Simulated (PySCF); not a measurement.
# C₅H₆Cl₂O₂: a tour of settings, part 2 of 2

PySCF 2.14.0. Atoms count from 0. Earlier steps stand in the parts before.

**6. Spin-spin couplings: PBE0/pcseg-1 in methanol**

What the job is given:

```
{"job": {"kind": "j", "xc": "PBE0", "basis": "pcseg-1", "solvent": "methanol", "scf": {"guess": "sap", "damp": 0.3}}, "charge": 0, "multiplicity": 1}
O     -1.097241    -2.152498     1.581666
C     -0.559800    -1.296600     0.940209
C     -1.354323    -0.226043     0.204040
C     -0.560914     0.484654    -0.874138
Cl    -1.456560     1.918058    -1.474759
C      0.796089     0.891562    -0.322990
Cl     0.607438     1.986372     1.083891
C      1.531052    -0.375455     0.098300
O      0.778980    -1.254568     0.909325
H     -2.255068    -0.689112    -0.200181
H     -1.670930     0.496140     0.962813
H     -0.412093    -0.160385    -1.745791
H      1.384870     1.437164    -1.062715
H      1.841001    -0.923330    -0.802284
H      2.423085    -0.127969     0.680701
```

Method: PBE0/pcseg-1 indirect spin-spin coupling, non-relativistic, IEF-PCM methanol.

The log of the run:

```text
damping 0.30 in the first 6 cycles
final grid: 134184 points
cycle   1  E = -1184.3147887651  dE =  6.148e+01  |g| = 1.033e+01  |ddm| = 3.059e+01
cycle   2  E = -1194.5550054244  dE = -1.024e+01  |g| = 1.298e+01  |ddm| = 3.275e+01
cycle   3  E = -1183.8368402360  dE =  1.072e+01  |g| = 1.082e+01  |ddm| = 3.193e+01
cycle   4  E = -1194.8308574406  dE = -1.099e+01  |g| = 1.275e+01  |ddm| = 3.132e+01
cycle   5  E = -1183.3710537658  dE =  1.146e+01  |g| = 1.031e+01  |ddm| = 3.054e+01
cycle   6  E = -1129.2818052302  dE =  5.409e+01  |g| = 1.754e+01  |ddm| = 3.213e+01
cycle   7  E = -1147.7735718981  dE = -1.849e+01  |g| = 9.989e+00  |ddm| = 3.214e+01
cycle   8  E = -1206.3368319033  dE = -5.856e+01  |g| = 1.126e+01  |ddm| = 3.036e+01
cycle   9  E = -1232.0922735038  dE = -2.576e+01  |g| = 7.697e+00  |ddm| = 1.976e+01
cycle  10  E = -1253.3942433474  dE = -2.130e+01  |g| = 5.696e+00  |ddm| = 2.438e+01
cycle  11  E = -1257.7333971721  dE = -4.339e+00  |g| = 3.839e+00  |ddm| = 1.698e+01
cycle  12  E = -1262.0946748910  dE = -4.361e+00  |g| = 2.315e+00  |ddm| = 8.573e+00
cycle  13  E = -1263.8491932192  dE = -1.755e+00  |g| = 1.150e+00  |ddm| = 6.608e+00
cycle  14  E = -1264.2035369931  dE = -3.543e-01  |g| = 2.830e-01  |ddm| = 1.628e+00
cycle  15  E = -1264.2153719929  dE = -1.183e-02  |g| = 1.876e-01  |ddm| = 4.995e-01
cycle  16  E = -1264.2234039471  dE = -8.032e-03  |g| = 3.542e-02  |ddm| = 2.167e-01
cycle  17  E = -1264.2236349497  dE = -2.310e-04  |g| = 1.366e-02  |ddm| = 4.540e-02
cycle  18  E = -1264.2236763839  dE = -4.143e-05  |g| = 2.137e-03  |ddm| = 1.639e-02
cycle  19  E = -1264.2236774758  dE = -1.092e-06  |g| = 5.448e-04  |ddm| = 2.846e-03
cycle  20  E = -1264.2236775250  dE = -4.918e-08  |g| = 3.501e-04  |ddm| = 1.015e-03
cycle  21  E = -1264.2236775537  dE = -2.871e-08  |g| = 4.947e-05  |ddm| = 4.344e-04
cycle  22  E = -1264.2236775542  dE = -5.205e-10  |g| = 1.649e-05  |ddm| = 6.881e-05
converged SCF energy = -1264.2236775542

Indirect spin-spin couplings (Hz)
  i      j    bonds     total        FC       PSO       DSO        SD
  0 O    9 H    3     -0.969    -1.291     0.337    -0.014         -
  0 O   10 H    3     -1.864    -1.964     0.042     0.059         -
  0 O   13 H    4     -0.511    -0.679    -0.021     0.189         -
  1 C    9 H    2     -4.611    -4.609    -0.278     0.277         -
  1 C   10 H    2     -5.811    -6.134    -0.090     0.414         -
  1 C   11 H    3      0.546     0.398    -0.097     0.245         -
  1 C   12 H    4     -0.243    -0.102     0.129    -0.270         -
  1 C   13 H    3      0.532     0.648     0.013    -0.129         -
  1 C   14 H    3      5.647     5.843     0.190    -0.386         -
  2 C    9 H    1    152.154   150.703     0.318     1.133         -
  2 C   10 H    1    145.257   143.650     0.359     1.248         -
  2 C   11 H    2     -1.886    -1.958    -0.056     0.128         -
  2 C   12 H    3      4.018     4.112     0.245    -0.339         -
  3 C    9 H    2     -2.628    -2.706    -0.075     0.153         -
  3 C   10 H    2     -5.808    -5.989    -0.071     0.253         -
  3 C   11 H    1    165.114   164.116    -0.364     1.363         -
  3 C   12 H    2     -4.018    -4.092    -0.123     0.197         -
  3 C   13 H    3      1.179     0.923     0.028     0.227         -
  3 C   14 H    3      8.981     8.977     0.304    -0.300         -
  5 C    9 H    3      5.408     5.474     0.227    -0.293         -
  5 C   10 H    3      2.019     1.875    -0.059     0.203         -
  5 C   11 H    2      4.744     4.447     0.048     0.248         -
  5 C   12 H    1    170.665   169.737    -0.418     1.346         -
  5 C   13 H    2      5.620     5.396     0.048     0.176         -
  5 C   14 H    2     -3.490    -3.555    -0.091     0.155         -
  7 C    9 H    4      0.291     0.381     0.202    -0.292         -
  7 C   11 H    3      1.204     1.079    -0.153     0.278         -
  7 C   12 H    2      1.586     1.457    -0.014     0.142         -
  7 C   13 H    1    160.222   159.342    -0.238     1.118         -
  7 C   14 H    1    165.847   165.031    -0.317     1.133         -
  8 O    9 H    3     -0.108    -0.221    -0.084     0.197         -
  8 O   10 H    3     -0.133    -0.090    -0.106     0.063         -
  8 O   12 H    3     -2.402    -2.577    -0.018     0.193         -
  8 O   13 H    2     -4.484    -4.063    -0.407    -0.014         -
  8 O   14 H    2     -9.568    -9.049    -0.464    -0.055         -
  9 H   10 H    2    -16.787   -17.011     1.437    -1.213         -
  9 H   11 H    3      4.003     3.551    -0.083     0.535         -
  9 H   12 H    4      0.373     0.896     1.175    -1.697         -
  9 H   13 H    5     -0.199     0.051     0.655    -0.905         -
  9 H   14 H    5     -0.641    -0.077     1.215    -1.779         -
 10 H   11 H    3      9.176     9.773     1.598    -2.196         -
 10 H   12 H    4     -0.994    -0.481     0.968    -1.481         -
 10 H   13 H    5     -0.198     0.255     1.084    -1.537         -
 10 H   14 H    5     -0.388    -0.023     0.726    -1.091         -
 11 H   12 H    3      1.884     1.357     0.094     0.433         -
 11 H   13 H    4      0.774    -0.068    -1.116     1.958         -
 11 H   14 H    4     -0.288     0.040     1.033    -1.360         -
 12 H   13 H    3      1.654     1.130    -0.072     0.596         -
 12 H   14 H    3      1.160     0.881     0.315    -0.036         -
 13 H   14 H    2    -13.407   -13.235     1.524    -1.696         -
```

Run time: 62 s. Hardware: 1 thread of Arm Neoverse N1, shared host; peak memory 0.97 GiB.

This basis has no tight s functions, so the Fermi-contact terms are rough.

In short: J(C5,H12) 170.7 Hz, J(C7,H14) 165.8 Hz, J(C3,H11) 165.1 Hz.

**7. Run by run: electronic excitations**

Excitations and ground-state properties, with basis size and wall time:

| run | lowest singlet (eV) | brightest (eV) | f | gap (eV) | α (Å³) | μ (D) | functions | time |
| --- | --- | --- | --- | --- | --- | --- | --- | --- |
| PBE0/def2-SVPD in chloroform | 5.85 | 5.85 | 0.001 | 7.89 | 16.54 | 4.96 | 248 | 60 s |
| X3LYP/cc-pVDZ | 5.60 | 6.78 | 0.016 | 7.33 | 10.95 | 3.62 | 164 | 49 s |
| BLYP/IGLO-II | 5.18 | 5.18 | 0.009 | 5.04 | 12.08 | 3.78 | 260 | 1.9 min |

**8. Side by side: spin-spin couplings**

Couplings (Hz), with basis size and wall time:

| run | C5–H12 | C7–H14 | C3–H11 | C7–H13 | C2–H9 | C2–H10 | H9–H10 | functions | time |
| --- | --- | --- | --- | --- | --- | --- | --- | --- | --- |
| KT2/pcSseg-1 | 169.1 | 165.9 | 163.7 | 155.9 | 153.6 | 151.0 | -17.3 | 197 | 92 s |
| PBE0/pcseg-1 in methanol | 170.7 | 165.8 | 165.1 | 160.2 | 152.2 | 145.3 | -16.8 | 164 | 62 s |

**9. What came out**

What follows sums up all 2 parts.

| quantity | value |
| --- | --- |
| lowest singlet (PBE0/def2-SVPD) | 5.85 eV (212 nm), f = 0.001 |
| largest coupling of the table (KT2/pcSseg-1) | ¹J(C,H) C5–H12, 169.1 Hz |
| range of the lowest singlet | 5.18 to 5.85 eV |
| range of J(C5,H12), mean over like pairs | 169.1 to 170.7 Hz |

**Reading.** Single values in the summary come from the first sound run of each kind (PBE0/def2-SVPD; KT2/pcSseg-1), which need not be the best level. The lowest singlet, at 5.85 eV, is HOMO→LUMO 0.75, HOMO→LUMO+1 0.16 and is weak. In the run at KT2/pcSseg-1, the largest coupling of the table is C5–H12, 169.1 Hz, of which the Fermi-contact term gives 167.9 Hz. Couplings across rotatable bonds belong to this one conformer; where others are populated, the observed values are averages. The lowest singlet runs from 5.18 eV (BLYP/IGLO-II) to 5.85 eV (PBE0/def2-SVPD in chloroform), while the orbital gap spans 5.04 to 7.89 eV. Some runs use the Tamm-Dancoff approximation and others full TDDFT, which shifts states apart from functional and basis. The lowest state need not be the same one in every run. The runs solved for a few states only, so the brightest column depends on that window. The coupling C5–H12, as a mean over pairs of its kind, runs from 169.1 Hz (KT2/pcSseg-1) to 170.7 Hz (PBE0/pcseg-1 in methanol). Couplings from bases without tight functions are rough.
